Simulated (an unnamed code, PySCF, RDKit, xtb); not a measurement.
# MoHSO2F: which of the isomers drawn lies lowest?

A sample of isomers of MoHSO2F is drawn. Aim: find which of them has the lowest free energy at 298.15 K, then its properties. The sample is small against all isomers, and the most stable one of this formula need not be in it. One structure proposed beforehand is put among the starts (marked given), to see whether the search confirms or beats it.

Plan: many cheap relaxations first (GFN2-xTB), then density-functional screening, relaxation at PBE0-D4/def2-SVP, vibrations and a final energy. The numbers are computed, not measured.

1 further run of the same task is left out (set aside as unsound or not needed).

## (1) Possible bonding patterns

Isomers were drawn by moving bonds and hydrogen atoms under normal valences; this is a sample, not all of them. O–O, O–halogen and N–halogen bonds and N–N–N chains are not drawn. That gives 1 candidate.

```tsv
label	SMILES	spin
c641	[O]=[Mo]([OH])([F])=[S]	singlet
```

Candidates are built by distance geometry, with a force field where one applies, in up to four conformers (letters a to d). 6 more come from a given structure, shaken or with two atoms exchanged.

## (2) Cheap relaxation of all starts

All 8 starts are relaxed the same way. One of them, c389 (given structure shaken), in full:

start.xyz

```xyz
6
c389
F     -0.975091    -0.902592    -1.984063
Mo    -0.275492     0.630961    -1.054018
O     -2.152421     0.298408     1.498631
O      1.026883    -1.260955     0.596694
S      0.183450     1.829444    -1.141899
H      1.505718    -0.112423     1.301195
```

Run with:

```
$ xtb start.xyz --gfn 2 --opt
```

The program printed, cut to the lines that bear on the results:

```text
* xtb version 6.7.1
[...]
          :  # basis functions                  33          :
[...]
          :  # electrons                        32          :
[...]
          :  Hamiltonian                  GFN2-xTB          :
[...]
          :  net charge                          0          :
          :  unpaired electrons                  0          :
[...]
   *** convergence criteria satisfied after 99 iterations ***
[...]
   *** GEOMETRY OPTIMIZATION CONVERGED AFTER 28 ITERATIONS ***
[...]
   *** convergence criteria satisfied after 3 iterations ***
[...]
         ::                     SUMMARY                     ::
         :::::::::::::::::::::::::::::::::::::::::::::::::::::
         :: total energy             -18.813923482845 Eh    ::
         :: gradient norm              0.000708682222 Eh/a0 ::
         :: HOMO-LUMO gap              2.463675457913 eV    ::
         ::.................................................::
         :: SCC energy               -18.890884411480 Eh    ::
         :: -> isotropic ES            0.117490147344 Eh    ::
         :: -> anisotropic ES         -0.000016909270 Eh    ::
         :: -> anisotropic XC          0.004253486811 Eh    ::
         :: -> dispersion             -0.004621809011 Eh    ::
         :: repulsion energy           0.076960928634 Eh    ::
         :: add. restraining           0.000000000000 Eh    ::
         :: total charge               0.000000000000 e     ::
         :::::::::::::::::::::::::::::::::::::::::::::::::::::
[...]
        16        2.0000           -0.4079099             -11.0998 (HOMO)
        17                         -0.3173715              -8.6361 (LUMO)
[...]
     #   Z          covCN         q      C6AA      α(0)
     1   9          0.736    -0.276    12.062     4.102
     2  42          3.264     1.049   339.599    44.338
     3   8          0.804    -0.456    22.861     6.409
     4   8          1.609    -0.434    21.541     6.264
     5  16          0.919    -0.255   149.987    20.715
     6   1          0.806     0.372     0.538     1.153
[...]
     #   Z sym  total        # sym  WBO       # sym  WBO       # sym  WBO
 ---------------------------------------------------------------------------
     1   9      1.269 --     2      1.081
     2  42      6.827 --     5      2.203     3      2.143     4      1.353
                             1      1.081
     3   8      2.406 --     2      2.143     5      0.126
     4   8      2.385 --     2      1.353     6      0.809     5      0.107
     5  16      2.523 --     2      2.203     3      0.126     4      0.107
     6   1      0.861 --     4      0.809
 ---------------------------------------------------------------------------
[...]
molecular dipole:
                 x           y           z       tot (Debye)
 q only:        1.462      -0.768       0.671
   full:        1.701      -1.905       0.764       6.776
molecular quadrupole (traceless):
[...]
          | TOTAL ENERGY              -18.813923482845 Eh   |
          | GRADIENT NORM               0.000708682222 Eh/α |
          | HOMO-LUMO GAP               2.463675457913 eV   |
           -------------------------------------------------
[...]
```

## (3) The minima found

7 of the 8 relaxations converged; 5 ended on a minimum already found. 2 distinct structures remain:

```tsv
label	start	SMILES after	spin	energy (kcal/mol)
c641b	drawn	[O]=[Mo]([OH])([F])=[S]	singlet	0.0
c943	altered	[O][O][MoH]([F])[S] ‡	triplet	85.8
```

‡ marks the bonded skeleton alone, with all bonds drawn single: no Lewis structure was assigned that passes a check against the bond lengths.

GFN2-xTB has no spin polarisation, so it can't rank spin states and is rough for open shells.

## (4) Single points on the low minima

A choice of the minima (the low ones first, few conformers of a pattern, up to a cap) and the lowest that fell apart get a single point at r2SCAN-D4/def2-SVP on the tight-binding geometry, and one at HF/STO-3G for comparison. The lowest singlets are also tried as triplets at the same geometry (label ending in t). The first, c641b:

input.yaml

```yaml
basis:
  gaussian:
    orbitals: def2-SVP
crystal:
  periodic: [false, false, false]
  atoms:
    - {symbol: F, position_ang: [-2.580391, 1.401362, 1.721661]}
    - {symbol: Mo, position_ang: [-2.476741, -0.384827, 1.739664]}
    - {symbol: O, position_ang: [-2.855593, -0.938155, 3.231871]}
    - {symbol: O, position_ang: [-1.032477, -1.057201, 1.027358]}
    - {symbol: S, position_ang: [-4.096531, -0.962552, 0.451858]}
    - {symbol: H, position_ang: [-0.246591, -1.540082, 0.743609]}
hamiltonian:
  xc: r2scan
  dispersion: d4
scf:
  lower_state_search: "off"
output:
  orbitals: {seedname: orbitals}
```

Run with:

```
$ dft run input.yaml --threads 2 --pin off --max-ram 5220MiB --events-out events.jsonl --progress --plain --runs-dir runs
```

The program printed, cut to the lines that bear on the results:

```text
Warning: RAYON_NUM_THREADS=2 ignored (pool sized by the plan → 2); use --threads N
Functional definition: r2SCAN
  name "r2SCAN"
[...]
1000 factors; their error is unknown
[...]
mean field -19511.55030053 eV, -717.0362481406 hartree, gradient 5.7e-6 eV, S^2 0.000000; 0 other end points of the search recorded, 0 dependent functions left out
reference -19511.55032539 eV, -717.0362490542 hartree; 28, 28 occupied and 68, 68 virtual orbitals, 1000 factors
Total energy: -19511.59100777 eV, -717.0377441042 hartree
Checks for a lower state left out: stability, starts, cluster_reference, orbital_swaps, neighbouring_geometries, increment
```

Wall time 1.9 s (2 threads of Arm Neoverse V2, shared host).

Relative energies in kcal/mol, each column from its lowest structure that stays in one piece:

```tsv
label	SMILES	spin	GFN2-xTB	HF/STO-3G	r2SCAN-D4/def2-SVP
c641b	[O]=[Mo]([OH])([F])=[S]	singlet	0.0	0.0	0.0
c641bt	[O]=[Mo]([OH])([F])=[S]	triplet	–	–	63.0
c943	[O][O][MoH]([F])[S] ‡	triplet	85.8	102.5	164.2
```

‡ marks the bonded skeleton alone, with all bonds drawn single: no Lewis structure was assigned that passes a check against the bond lengths.

## (5) Relaxing the best candidates

3 candidates are relaxed at PBE0-D4/def2-SVP (chosen among the lowest in one piece, with other spins of them). The first, c641b:

input.yaml

```yaml
crystal:
  periodic: [false, false, false]
  atoms:
    - symbol: F
      position_ang: [-2.580391, 1.401362, 1.721661]
    - symbol: Mo
      position_ang: [-2.476741, -0.384827, 1.739664]
    - symbol: O
      position_ang: [-2.855593, -0.938155, 3.231871]
    - symbol: O
      position_ang: [-1.032477, -1.057201, 1.027358]
    - symbol: S
      position_ang: [-4.096531, -0.962552, 0.451858]
    - symbol: H
      position_ang: [-0.246591, -1.540082, 0.743609]
basis:
  gaussian:
    orbitals: def2-SVP
relax:
  f_tol: 0.003
hamiltonian:
  xc: pbe0
  dispersion: d4
scf:
  lower_state_search: "off"
```

Run with:

```
$ dft run input.yaml --threads 2 --pin off --max-ram 5220MiB --events-out events.jsonl --progress --plain --runs-dir runs
```

The program printed, cut to the lines that bear on the results:

```text
Warning: RAYON_NUM_THREADS=2 ignored (pool sized by the plan → 2); use --threads N
[...]
Functional definition: PBE0
  name "PBE0"
[...]
1008 factors; integrals over basis functions are off by at most 1.9e-4 eV
[...]
mean field -19502.63380061 eV, -716.7085728126 hartree, gradient 6.8e-6 eV, S^2 0.000000; 0 other end points of the search recorded, 0 dependent functions left out
[...]
reference -19502.63385195 eV, -716.7085746991 hartree; 28, 28 occupied and 68, 68 virtual orbitals, 1008 factors
relax step   1: F+E_penalty+E_count = -19502.78875987 eV  Δ(F+E_penalty+E_count) = +0.000e0 eV  max|allowed force component| = 3.989e0 eV/Å  Δτ_max = 0.0000 Å  (18 SCF iters, accepted)
[...]
relax step   6: F+E_penalty+E_count = -19503.14934517 eV  Δ(F+E_penalty+E_count) = -1.517e-2 eV  max|allowed force component| = 3.560e-1 eV/Å  Δτ_max = 0.0516 Å  (26 SCF iters, accepted)
[...]
relax step  21: F+E_penalty+E_count = -19503.21672297 eV  Δ(F+E_penalty+E_count) = -6.905e-7 eV  max|allowed force component| = 3.893e-4 eV/Å  Δτ_max = 0.0003 Å  (16 SCF iters, accepted)
Total energy: -19503.21677527 eV, -716.7299967361 hartree
Atom 0 at    -2.496490     1.455069     1.706807 Å, force     0.000026    -0.000089     0.000025 eV/Å
Atom 1 at    -2.507581    -0.384787     1.753659 Å, force    -0.000175    -0.000226     0.000373 eV/Å
Atom 2 at    -2.904646    -0.916789     3.276427 Å, force     0.000096     0.000201    -0.000389 eV/Å
Atom 3 at    -0.848541    -1.069429     1.315023 Å, force    -0.000276     0.000202     0.000106 eV/Å
Atom 4 at    -3.945994    -1.114844     0.396219 Å, force     0.000223     0.000052     0.000084 eV/Å
Atom 5 at    -0.585071    -1.450675     0.467885 Å, force     0.000106    -0.000141    -0.000199 eV/Å
Dipole moment:     0.391182    -0.146978    -0.421946 e Å
Checks for a lower state left out: stability, starts, cluster_reference, orbital_swaps, neighbouring_geometries, increment
```

Wall time 39 s (2 threads of Arm Neoverse V2, shared host).

Energy change by step (eV): 0.0000, -0.2350, -0.3023, -0.3240, -0.3454, -0.3606, -0.3619, -0.3817, -0.3317, -0.3948, -0.3949, -0.4155, -0.4186, -0.3214, -0.4242, -0.4212, -0.4279, -0.4279, -0.4280, -0.4280, -0.4280.

After the run. Bond lengths: F1–Mo2 1.840 Å, Mo2–O3 1.661 Å, Mo2–O4 1.848 Å, Mo2–S5 2.108 Å, O4–H6 0.966 Å. Angles: F1–Mo2–O3 110.2°, F1–Mo2–O4 111.0°, F1–Mo2–S5 109.5°, O3–Mo2–O4 108.3°, O3–Mo2–S5 108.4°, O4–Mo2–S5 109.4°, Mo2–O4–H6 126.8°.

## (6) The relaxed candidates

```tsv
label	spin	r2SCAN-D4/def2-SVP (kcal/mol)	PBE0-D4/def2-SVP, relaxed (kcal/mol)	time	note
c641b	singlet	0.0	0.0	39 s	
c641bt	triplet	63.0	43.2	1.8 min	
c943	triplet	164.2	124.3	3.9 min	rearranged to [F][MoH]1([S])[O][O]1 ‡
```

‡ marks the bonded skeleton alone, with all bonds drawn single: no Lewis structure was assigned that passes a check against the bond lengths.

c641b: Bond lengths: F1–Mo2 1.840 Å, Mo2–O3 1.661 Å, Mo2–O4 1.848 Å, Mo2–S5 2.108 Å, O4–H6 0.966 Å. Angles: F1–Mo2–O3 110.2°, F1–Mo2–O4 111.0°, F1–Mo2–S5 109.5°, O3–Mo2–O4 108.3°, O3–Mo2–S5 108.4°, O4–Mo2–S5 109.4°, Mo2–O4–H6 126.8°.

c641bt: Bond lengths: F1–Mo2 1.861 Å, Mo2–O3 1.661 Å, Mo2–O4 1.867 Å, Mo2–S5 2.330 Å, O4–H6 0.968 Å. Angles: F1–Mo2–O3 126.3°, F1–Mo2–O4 109.9°, F1–Mo2–S5 107.5°, O3–Mo2–O4 110.7°, O3–Mo2–S5 98.8°, O4–Mo2–S5 99.5°, Mo2–O4–H6 123.4°.

c943: Bond lengths: F1–Mo2 1.855 Å, Mo2–O3 2.098 Å, Mo2–O4 2.041 Å, O3–O4 1.295 Å, Mo2–S5 2.077 Å, Mo2–H6 1.673 Å. Some angles: F1–Mo2–O3 94.9°, F1–Mo2–O4 124.9°, F1–Mo2–S5 113.4°, O3–Mo2–O4 36.4°, O3–Mo2–S5 128.0°, O4–Mo2–S5 118.0°, Mo2–O3–O4 69.4°, Mo2–O4–O3 74.1°, F1–Mo2–H6 104.5°, O3–Mo2–H6 118.6°.

## (7) Are they minima? Harmonic frequencies

The lowest few in one piece go on as finalists. Harmonic vibrations at PBE0-D4/def2-SVP test each finalist and give the zero-point energy and the thermal terms. The first, c641b:

input.yaml

```yaml
crystal:
  periodic: [false, false, false]
  atoms:
    - {symbol: F, position_ang: [-2.496490, 1.455069, 1.706807]}
    - {symbol: Mo, position_ang: [-2.507581, -0.384787, 1.753659]}
    - {symbol: O, position_ang: [-2.904646, -0.916789, 3.276427]}
    - {symbol: O, position_ang: [-0.848541, -1.069429, 1.315023]}
    - {symbol: S, position_ang: [-3.945994, -1.114844, 0.396219]}
    - {symbol: H, position_ang: [-0.585071, -1.450675, 0.467885]}
basis:
  gaussian: {orbitals: def2-SVP}
hamiltonian: {xc: pbe0, dispersion: d4}
scf: {lower_state_search: "off"}
phonons: {}
```

Run with:

```
$ dft run input.yaml --threads 2 --pin off --max-ram 5220MiB --events-out events.jsonl --progress --plain --runs-dir runs
```

The program printed, cut to the lines that bear on the results:

```text
Warning: RAYON_NUM_THREADS=2 ignored (pool sized by the plan → 2); use --threads N
[... 2 set-up lines as earlier in the session ...]
[...]
1009 factors; integrals over basis functions are off by at most 1.8e-4 eV
[...]
mean field -19503.06461931 eV, -716.7244051075 hartree, gradient 1.1e-6 eV, S^2 0.000000; 0 other end points of the search recorded, 0 dependent functions left out
[...]
reference -19503.06467169 eV, -716.7244070326 hartree; 28, 28 occupied and 68, 68 virtual orbitals, 1009 factors
[...]
1009 factors; integrals over basis functions are off by at most 1.8e-4 eV
mean field -19503.06461711 eV, -716.7244050266 hartree, gradient 1.3e-6 eV, S^2 0.000000; 0 other end points of the search recorded, 0 dependent functions left out
[...]
reference -19503.06466949 eV, -716.7244069518 hartree; 28, 28 occupied and 68, 68 virtual orbitals, 1009 factors
[...]
reference -19503.06455731 eV, -716.7244028291 hartree; 28, 28 occupied and 68, 68 virtual orbitals, 1009 factors
Total energy: -19503.21678081 eV, -716.7299969396 hartree
Atom 0 at    -2.496490     1.455069     1.706807 Å, force     0.000034    -0.000153    -0.000038 eV/Å
Atom 1 at    -2.507581    -0.384787     1.753659 Å, force    -0.000111     0.000085     0.000540 eV/Å
Atom 2 at    -2.904646    -0.916789     3.276427 Å, force     0.000056     0.000082    -0.000433 eV/Å
Atom 3 at    -0.848541    -1.069429     1.315023 Å, force    -0.000352     0.000158     0.000066 eV/Å
Atom 4 at    -3.945994    -1.114844     0.396219 Å, force     0.000199    -0.000014     0.000082 eV/Å
Atom 5 at    -0.585071    -1.450675     0.467885 Å, force     0.000174    -0.000159    -0.000217 eV/Å
Dipole moment:     0.391181    -0.146977    -0.421945 e Å
Vibrations: 192.26 194.39 215.44 266.64 292.41 329.19 583.02 600.66 717.56 771.66 1071.48 3887.41 cm⁻¹, zero-point energy 0.565500 eV
Checks for a lower state left out: stability, starts, cluster_reference, orbital_swaps, neighbouring_geometries, increment
```

It took 54 s on 2 threads of Arm Neoverse V2, shared host.

## (8) Zero-point energy and free-energy terms

At 298.15 K and 1 atm, ideal gas, rigid rotor and harmonic oscillator:

```tsv
label	SMILES	spin	point group	lowest mode (cm⁻¹)	zero-point (kcal/mol)	G − E (kcal/mol)
c641b	[O]=[Mo]([OH])([F])=[S]	singlet	C1	192	13.0	-7.0
c641bt	[O][Mo]([OH])([F])[S] ‡	triplet	C1	77	12.3	-9.2
c943	[F][MoH]1([S])[O][O]1 ‡	triplet	C1	127	10.3	-10.8
```

Chiral structures get −RT ln 2 for their mirror image.

‡ marks the bonded skeleton alone, with all bonds drawn single: no Lewis structure was assigned that passes a check against the bond lengths.

## (9) Energies at the top level

Single points at CCSD(T)/def2-SVP on the refined geometries decide the order.

c641b, CCSD(T)/def2-SVP:

input.yaml: that of step 7 with these lines changed.

```diff
@@ -11,4 +11,2 @@
   gaussian: {orbitals: def2-SVP}
-hamiltonian: {xc: pbe0, dispersion: d4}
-scf: {lower_state_search: "off"}
-phonons: {}
+correlation: {method: ccsd_t, frozen_orbitals: {O: 1, S: 5, F: 1, H: 0, Mo: 0}}
```

Run with:

```
$ dft run input.yaml --threads 2 --pin off --max-ram 5220MiB --events-out events.jsonl --progress --plain --runs-dir runs
```

The program printed, cut to the lines that bear on the results:

```text
Warning: RAYON_NUM_THREADS=2 ignored (pool sized by the plan → 2); use --threads N
Functional definition: HF
  name "HF"
[...]
922 factors; integrals over basis functions are off by at most 8.7e-4 eV
[...]
mean field -19443.47174993 eV, -714.5344075515 hartree, gradient 2.6e-6 eV, S^2 0.000000; 1 other end points of the search recorded, 0 dependent functions left out; unrestricted orbitals would lower it
8 core orbitals not correlated: weight in the atoms' cores, before any rotation towards them, 1.000 or more for the frozen orbitals, at most 0.000 for the correlated occupied ones
reference -19443.47174993 eV, -714.5344075515 hartree; 20, 20 occupied and 68, 68 virtual orbitals, 922 factors
second order -31.59119068 eV of doubles, -0.00000000 eV of singles
cycle   1  -27.19903102 eV  change     4.4e0 eV  update   3.5e-1
[...]
cycle  14  -29.60982342 eV  change    4.3e-5 eV  update   1.3e-5
perturbative correction -1.63743773 eV, -0.0601747269 hartree
Total energy: -19474.71901109 eV, -715.6827232188 hartree
```

It took 11 s on 2 threads of Arm Neoverse V2, shared host.

## (10) c641b at MP2/def2-TZVPP

input.yaml: that of step 9 with these lines changed.

```diff
@@ -10,3 +10,6 @@
 basis:
-  gaussian: {orbitals: def2-SVP}
-correlation: {method: ccsd_t, frozen_orbitals: {O: 1, S: 5, F: 1, H: 0, Mo: 0}}
+  gaussian:
+    orbitals: def2-TZVPP
+correlation:
+  method: mp2
+  frozen_orbitals: {O: 1, S: 5, F: 1, H: 0, Mo: 0}
```

Run with:

```
$ dft run input.yaml --threads 2 --pin off --max-ram 5220MiB --events-out events.jsonl --progress --plain --runs-dir runs
```

The program printed, cut to the lines that bear on the results:

```text
Warning: RAYON_NUM_THREADS=2 ignored (pool sized by the plan → 2); use --threads N
[... 2 set-up lines as earlier in the session ...]
[...]
1334 factors; integrals over basis functions are off by at most 6.8e-4 eV
[...]
mean field -19456.94576178 eV, -715.0295683540 hartree, gradient 3.2e-6 eV, S^2 0.000000; 2 other end points of the search recorded, 0 dependent functions left out; unrestricted orbitals would lower it
[...]
8 core orbitals not correlated: weight in the atoms' cores, before any rotation towards them, 1.000 or more for the frozen orbitals, at most 0.000 for the correlated occupied ones
reference -19456.94576178 eV, -715.0295683540 hartree; 20, 20 occupied and 177, 177 virtual orbitals, 1334 factors
second order -41.53680120 eV of doubles, -0.00000000 eV of singles
Total energy: -19498.48256299 eV, -716.5560176436 hartree
```

Run time: 4.8 s. Hardware: 2 threads of Arm Neoverse V2, shared host.

## (11) c641bt at CCSD(T)/def2-SVP

input.yaml

```yaml
basis:
  gaussian: {orbitals: def2-SVP}
crystal:
  periodic: [false, false, false]
  atoms:
    - symbol: F
      position_ang: [-2.452683, 1.581913, 1.650872]
    - symbol: Mo
      position_ang: [-2.428396, -0.262031, 1.898408]
    - symbol: O
      position_ang: [-2.940702, -1.079941, 3.249958]
    - symbol: O
      position_ang: [-0.818583, -0.967208, 1.269281]
    - symbol: S
      position_ang: [-3.890390, -1.195846, 0.342260]
    - symbol: H
      position_ang: [-0.757570, -1.558342, 0.505242]
magnetization: {spin_polarized: true, initial_magnetization: 2}
correlation: {method: ccsd_t, frozen_orbitals: {O: 1, S: 5, F: 1, H: 0, Mo: 0}}
scf: {omitted_lower_state_checks: [cluster_reference]}
```

Run with:

```
$ dft run input.yaml --threads 2 --pin off --max-ram 5220MiB --events-out events.jsonl --progress --plain --runs-dir runs
```

The program printed, cut to the lines that bear on the results:

```text
Warning: RAYON_NUM_THREADS=2 ignored (pool sized by the plan → 2); use --threads N
[... 2 set-up lines as earlier in the session ...]
[...]
922 factors; integrals over basis functions are off by at most 7.9e-4 eV
[...]
mean field -19443.41214733 eV, -714.5322171962 hartree, gradient 3.8e-6 eV, S^2 2.017850; 12 other end points of the search recorded, 0 dependent functions left out
8 core orbitals not correlated: weight in the atoms' cores, before any rotation towards them, 1.000 or more for the frozen orbitals, at most 0.000 for the correlated occupied ones
reference -19443.41214733 eV, -714.5322171962 hartree; 21, 19 occupied and 67, 69 virtual orbitals, 922 factors
second order -28.78296196 eV of doubles, -0.00000000 eV of singles
cycle   1  -26.19708973 eV  change     2.6e0 eV  update   2.9e-1
[...]
cycle  20  -28.04057123 eV  change    2.6e-5 eV  update   5.0e-5
perturbative correction -1.28040254 eV, -0.0470539253 hartree
Total energy: -19472.73312110 eV, -715.6097431077 hartree
Checks for a lower state left out: cluster_reference
```

Wall time 57 s (2 threads of Arm Neoverse V2, shared host); peak memory 1 GiB.

The reference is strongly spin-contaminated for c943 (⟨S²⟩ 2.53), c943 (⟨S²⟩ 2.51), so the correlated energies there are unreliable.

For c641b the log finds that unrestricted Hartree-Fock orbitals lie lower, a sign to watch the closed-shell reference there.

## (12) Putting it together

Energies in kcal/mol from c641b; G adds the thermal terms to the CCSD(T)/def2-SVP energy.

```tsv
label	SMILES	spin	PBE0-D4/def2-SVP	HF/def2-SVP	MP2/def2-SVP	CCSD(T)/def2-SVP	G	share at equilibrium	T1
c641b	[O]=[Mo]([OH])([F])=[S]	singlet	0.0	0.0	0.0	0.0	0.0	100.0 %	0.024
c641bt	[O][Mo]([OH])([F])[S] ‡	triplet	43.2	1.4	66.1	45.8	43.5	< 0.1 %	0.026
c943	[F][MoH]1([S])[O][O]1 ‡	triplet	124.3	90.8	181.0	131.2	127.4	< 0.1 %	0.050
```

‡ marks the bonded skeleton alone, with all bonds drawn single: no Lewis structure was assigned that passes a check against the bond lengths.

Lowest found: c641b, `[O]=[Mo]([OH])([F])=[S]`, a singlet of point group C1. Bond lengths: F1–Mo2 1.840 Å, Mo2–O3 1.661 Å, Mo2–O4 1.848 Å, Mo2–S5 2.108 Å, O4–H6 0.966 Å. Angles: F1–Mo2–O3 110.2°, F1–Mo2–O4 111.0°, F1–Mo2–S5 109.5°, O3–Mo2–O4 108.3°, O3–Mo2–S5 108.4°, O4–Mo2–S5 109.4°, Mo2–O4–H6 126.8°.

```xyz
6

F    -2.4965    1.4551    1.7068
Mo   -2.5076   -0.3848    1.7537
O    -2.9046   -0.9168    3.2764
O    -0.8485   -1.0694    1.3150
S    -3.9460   -1.1148    0.3962
H    -0.5851   -1.4507    0.4679
```

[end of part 1 of 2]
